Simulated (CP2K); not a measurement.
# C2H7BClO− (SMILES CO[BH2-]CCl): IPEA1-xTB, part 2 of 2

CP2K 2026.2. Earlier steps stand in the parts before.

### 3 The distorted shape at the same level

File calc.inp:

```
&GLOBAL
    PROJECT_NAME calc
    RUN_TYPE ENERGY
    PRINT_LEVEL MEDIUM
&END

&FORCE_EVAL
    METHOD QUICKSTEP
    &DFT
        CHARGE -1
        &QS
            METHOD XTB
            EPS_DEFAULT 1.0E-10
            &XTB
                GFN_TYPE TBLITE
                &TBLITE
                    METHOD IPEA1
                &END
                CHECK_ATOMIC_CHARGES F
            &END
        &END
        &POISSON
            PERIODIC NONE
            POISSON_SOLVER ANALYTIC
        &END
        &SCF
            SCF_GUESS ATOMIC
            EPS_SCF 1.0E-07
            MAX_SCF 150
            ADDED_MOS 2
            &DIAGONALIZATION
                ALGORITHM STANDARD
            &END
            &MIXING
                METHOD DIRECT_P_MIXING
                ALPHA 0.4
            &END
            &SMEAR ON
                METHOD FERMI_DIRAC
                ELECTRONIC_TEMPERATURE [K] 300
            &END
        &END
        &PRINT
            &MOMENTS
                PERIODIC F
                REFERENCE COM
                MAX_MOMENT 1
            &END
            &MO ON
                ENERGIES T
                OCCUPATION_NUMBERS T
                NDIGITS 6
                &EACH
                    QS_SCF 0
                &END
                ADD_LAST NUMERIC
            &END
            &HIRSHFELD OFF
            &END
        &END
    &END
    &SUBSYS
        &CELL
            ABC 12.3 10.7 13.8
            PERIODIC NONE
        &END
        &COORD
            C      4.640849     5.249999     8.996322
            O      5.776232     6.005545     7.282928
            B      6.681532     4.975275     6.652528
            C      7.473172     5.711075     5.420288
            Cl     6.474082     6.024805     3.982158
            H      3.999238     6.054299     9.388202
            H      3.993579     4.392279     8.729132
            H      5.299539     4.903799     9.817842
            H      6.043702     4.007135     6.267238
            H      7.546902     4.616585     7.453858
            H      7.854072     6.692865     5.707628
            H      8.306422     5.110015     5.045868
        &END
    &END
&END
```

Command:

```sh
$ OMP_NUM_THREADS=1 cp2k.psmp calc.inp > calc.out
```

Output:

```text
CP2K| version string:                                       CP2K version 2026.2
 CP2K| Input file name                                                  calc.inp

 GLOBAL| Basis set file name                                           BASIS_SET
 GLOBAL| Potential file name                                           POTENTIAL
 GLOBAL| Coordinate file name                                      __STD_INPUT__
 GLOBAL| Method name                                                        CP2K
 GLOBAL| Project name                                                       calc
 GLOBAL| Run type                                                         ENERGY
 GLOBAL| FFT library                                                       FFTW3
 GLOBAL| Diagonalization library                                       ScaLAPACK
 GLOBAL| Global print level                                               MEDIUM
 GLOBAL| Total number of message passing processes                             1
 GLOBAL| Number of threads for this process                                    1
 GLOBAL| CPU model name                                                  UNKNOWN

 CELL| Volume [angstrom^3]:                                          1816.218000
 CELL| Vector a [angstrom]:      12.300     0.000     0.000   |a| =    12.300000
 CELL| Vector b [angstrom]:       0.000    10.700     0.000   |b| =    10.700000
 CELL| Vector c [angstrom]:       0.000     0.000    13.800   |c| =    13.800000
 CELL| Angle (b,c), alpha [degree]:                                    90.000000
 CELL| Angle (a,c), beta  [degree]:                                    90.000000
 CELL| Angle (a,b), gamma [degree]:                                    90.000000
 CELL| Numerically orthorhombic:                                             YES
 CELL| Periodicity                                                          NONE

 GENERATE|  Preliminary Number of Bonds generated:                             0
 GENERATE|  Achieved consistency in connectivity generation.

                  #####   #####        #     #   #     #       #
                 #     # #     #      #    ##### #     #   # #####  ####
                 #     # #           #       #   ###   #       #   #    #
                 #     #  #####     #        #   #  #  #   #   #   ######
                 #   # #       #   #         #   #   # #   #   #   #
                 #    #  #     #  #          #   #  #  # # #   #    #   #
                  #### #  #####  #           #   ###   ##  #   #     ###

                                   IPEA1-xTB
                                 Version 0.0

 xTB| Parameter file                                             xTB1_parameters
 xTB| Basis expansion STO-NG                                                   6
 xTB| Basis expansion STO-NG for Hydrogen                                      4
 xTB| Repulsive pair potential accuracy                               0.1000E-09
 xTB| Repulsive enhancement factor                                      0.000000
 xTB| Halogen interaction potential                                            T
 xTB| Halogen interaction potential cutoff radius                         20.000
 xTB| Nonbonded interactions                                                   F
 xTB| vdW potential type:                                              DFTD3(BJ)
 xTB| D3 Dispersion: Parameter                                         dftd3.dat
 xTB| Huckel constants ks kp kd                        1.850     2.250     2.000
 xTB| Huckel constants ksp k2sh                                  2.080     2.850
 xTB| Mataga-Nishimoto exponent                                            2.000
 xTB| Repulsion potential exponent                                         1.500
 xTB| Coordination number scaling kcn(s) kcn(p) kc     0.006    -0.003    -0.005
 xTB| Electronegativity scaling                                           -0.007
 xTB| Halogen potential scaling kxr kx2                          1.300     0.440
 xTB| SCC mixer:                                                       AUTO
 xTB| tblite accuracy:                                                 1.000E+00
 xTB| tblite SCC mixer damping:                                            0.400
 xTB| tblite SCC mixer iterations:                                           250
 xTB| tblite SCC mixer memory:                                               250
 xTB| tblite SCC mixer solver:                                         GVD
 xTB| tblite SCC mixer omega0:                                         1.000E-02
 xTB| tblite SCC mixer min weight:                                     1.000E+00
 xTB| tblite SCC mixer max weight:                                     1.000E+05
 xTB| tblite SCC mixer weight factor:                                  1.000E-02

 ATOMIC KIND INFORMATION

  1. Atomic kind: C                                     Number of atoms:       2

     Orbital Basis Set                                                 C _STO-9G

       Number of orbital shell sets:                                           3
       Number of orbital shells:                                               3
       Number of primitive Cartesian functions:                               21
       Number of Cartesian basis functions:                                    5
       Number of spherical basis functions:                                    5
       Norm type:                                                              3

     AE Potential information for                                         Carbon
       Gaussian exponent of the core charge distribution:               3.373250
       Electronic configuration (s p d ...):                       2   2   0   0

[... 120 lines left out ...]
 Extrapolation method: initial_guess

 Number of electrons:                                                         32
 Number of occupied orbitals:                                                 16
 Number of molecular orbitals:                                                43

 Number of orbital functions:                                                 43
 Number of independent orbital functions:                                     43

 SCF WAVEFUNCTION OPTIMIZATION

  Step     Update method      Time    Convergence         Total energy    Change
  ------------------------------------------------------------------------------
     1 TBLite/Diag 0.40E+00    0.0     1.71673880       -22.1599214706 -2.22E+01
     2 TBLite/Diag 0.40E+00    0.0     1.87704751       -15.6827476850  6.48E+00
     3 TBLite/Diag 0.40E+00    0.0     0.52289846       -17.7526725593 -2.07E+00
     4 TBLite/Diag 0.40E+00    0.0     0.21932308       -19.1363022093 -1.38E+00
     5 TBLite/Diag 0.40E+00    0.0     0.06070927       -19.3298830381 -1.94E-01
     6 TBLite/Diag 0.40E+00    0.0     0.01007659       -19.3521514207 -2.23E-02
     7 TBLite/Diag 0.40E+00    0.0     0.01108583       -19.3286071856  2.35E-02
     8 TBLite/Diag 0.40E+00    0.0     0.03174701       -19.3976513666 -6.90E-02
     9 TBLite/Diag 0.40E+00    0.0     0.17259237       -19.6019915582 -2.04E-01
    10 TBLite/Diag 0.40E+00    0.0     0.19279350       -19.3640092312  2.38E-01
    11 TBLite/Diag 0.40E+00    0.0     0.22202930       -19.6196603275 -2.56E-01
    12 TBLite/Diag 0.40E+00    0.0     0.06589158       -19.6318344602 -1.22E-02
    13 TBLite/Diag 0.40E+00    0.0     0.01470608       -19.6312198894  6.15E-04
    14 TBLite/Diag 0.40E+00    0.0     0.02019936       -19.6319272337 -7.07E-04
    15 TBLite/Diag 0.40E+00    0.0     0.00248482       -19.6318628679  6.44E-05
    16 TBLite/Diag 0.40E+00    0.0     0.00940207       -19.6319870719 -1.24E-04
    17 TBLite/Diag 0.40E+00    0.0     0.00137735       -19.6319986756 -1.16E-05
    18 TBLite/Diag 0.40E+00    0.0     0.00090235       -19.6320010243 -2.35E-06
    19 TBLite/Diag 0.40E+00    0.0     0.00001165       -19.6320010236  6.98E-10
    20 TBLite/Diag 0.40E+00    0.0     0.00003427       -19.6320010253 -1.72E-09
    21 TBLite/Diag 0.40E+00    0.0     0.00001453       -19.6320010254 -4.37E-11
    22 TBLite/Diag 0.40E+00    0.0     0.00000491       -19.6320010255 -1.13E-10
    23 TBLite/Diag 0.40E+00    0.0     0.00000250       -19.6320010255 -1.54E-11
    24 TBLite/Diag 0.40E+00    0.0     0.00000014       -19.6320010255 -5.68E-14
    25 TBLite/Diag 0.40E+00    0.0     7.4018E-09       -19.6320010255  3.55E-15

  *** SCF run converged in    25 steps ***

  Core Hamiltonian energy:                                    -19.89811448701118
  Repulsive potential energy:                                   0.17185657126460
  Electrostatic energy:                                         0.09778349562539
  Self-consistent dispersion energy:                            0.00000000000000
  Non-self consistent dispersion energy:                       -0.00352660537575
  Correction for halogen bonding:                               0.00000000000000
  Electronic entropic energy:                                  -0.00000000000000
  Fermi energy:                                                -0.23055923832103

  Total energy:                                               -19.63200102549694
  Total energy (extrapolated to T->0):                        -19.63200102549694

 MULLIKEN POPULATION ANALYSIS

  # Atom   Element   Kind        Atomic population                    Net charge
       1     C          1                 4.019321                     -0.019321
       4     C          1                 3.981636                      0.018364
       2     O          2                 6.368125                     -0.368125
[... 8 lines of this table left out ...]
      12     H          5                 0.990725                      0.009275
 # Total charge                          32.000000                     -1.000000

 TB_DIPOLE| Dipole type                                             non-periodic
 TB_DIPOLE| Ref. Point [Bohr]      11.80434284      10.75405367      11.24845862
 TB_DIPOLE| Moment [a.u.]          -0.22216244       0.45728777      -0.39495295
 TB_DIPOLE| Moment [Debye]         -0.56468055       1.16230947      -1.00387016
 TB_DIPOLE| Derivative [a.u.]       0.00000000       0.00000000       0.00000000

 MO| EIGENVALUES AND OCCUPATION NUMBERS
 MO|
 MO|  Index      Eigenvalue [a.u.]        Eigenvalue [eV]             Occupation
 MO|      1              -0.785619             -21.377773               2.000000
 MO|      2              -0.747846             -20.349925               2.000000
 MO|      3              -0.640145             -17.419225               2.000000
[... 39 lines of this table left out ...]
 MO|     43              11.844193             322.296888               0.000000
 MO| Sum:                                                              32.000000
 MO| E(Fermi):           -0.230559 a.u.         -6.273836 eV

 ENERGY| Total FORCE_EVAL ( QS ) energy [hartree]            -19.632001025496944

 MEMORY| Estimated peak process memory [MiB]                                 143

 -------------------------------------------------------------------------------
 ----                             MULTIGRID INFO                            ----
 -------------------------------------------------------------------------------
 total grid count     :          8190              cutoff [a.u.]            1.00

 -------------------------------------------------------------------------------
 -                                                                             -
 -                                T I M I N G                                  -
 -                                                                             -
 -------------------------------------------------------------------------------
 SUBROUTINE                       CALLS  ASD         SELF TIME        TOTAL TIME
                                MAXIMUM       AVERAGE  MAXIMUM  AVERAGE  MAXIMUM
 CP2K                                 1  1.0    0.003    0.003    0.062    0.062
 qs_energies                          1  2.0    0.000    0.000    0.052    0.052
 scf_env_do_scf                       1  3.0    0.000    0.000    0.047    0.047
 scf_env_do_scf_inner_loop           25  4.0    0.002    0.002    0.047    0.047
 qs_scf_new_mos                      25  5.0    0.000    0.000    0.039    0.039
 calculate_dm_sparse                 26  6.0    0.000    0.000    0.019    0.019
 cp_dbcsr_plus_fm_fm_t               26  7.0    0.000    0.000    0.019    0.019
 dbcsr_multiply_generic              26  8.0    0.001    0.001    0.014    0.014
 eigensolver                         26  6.0    0.001    0.001    0.008    0.008
 copy_dbcsr_to_fm                    51  6.4    0.000    0.000    0.008    0.008
 dbcsr_complete_redistribute        103  8.2    0.005    0.005    0.007    0.007
 make_m2s                            52  9.0    0.000    0.000    0.007    0.007
 qs_init_subsys                       1  2.0    0.002    0.002    0.007    0.007
 qs_diis_b_step                      24  6.0    0.000    0.000    0.007    0.007
 cp_fm_syevd                         26  7.0    0.006    0.006    0.006    0.006
 -------------------------------------------------------------------------------

 -------------------------------------------------------------------------------
```

Run time: 0.3 s. Hardware: 1 thread of Arm Neoverse V1, shared host.

### 4 What came out

What follows sums up all 2 parts.

At IPEA1-xTB:

| quantity | value |
| --- | --- |
| first shape: total energy | -19.82000 Eh |
| first shape: HOMO energy | -7.42 eV |
| first shape: LUMO energy | -2.39 eV |
| first shape: HOMO–LUMO gap | 5.03 eV |
| distorted shape: total energy | -19.63200 Eh |
| distorted shape: HOMO energy | -7.19 eV |
| distorted shape: LUMO energy | -5.40 eV |
| distorted shape: HOMO–LUMO gap | 1.79 eV |
| energy change with the C1–O2 bond stretched from 1.369 to 2.190 Å | 5.116 eV |

**Reading.** With the C1–O2 bond stretched from 1.369 to 2.190 Å the energy rises by 5.12 eV (494 kJ/mol). The first shape isn't relaxed at this level, so the change isn't measured from a minimum.
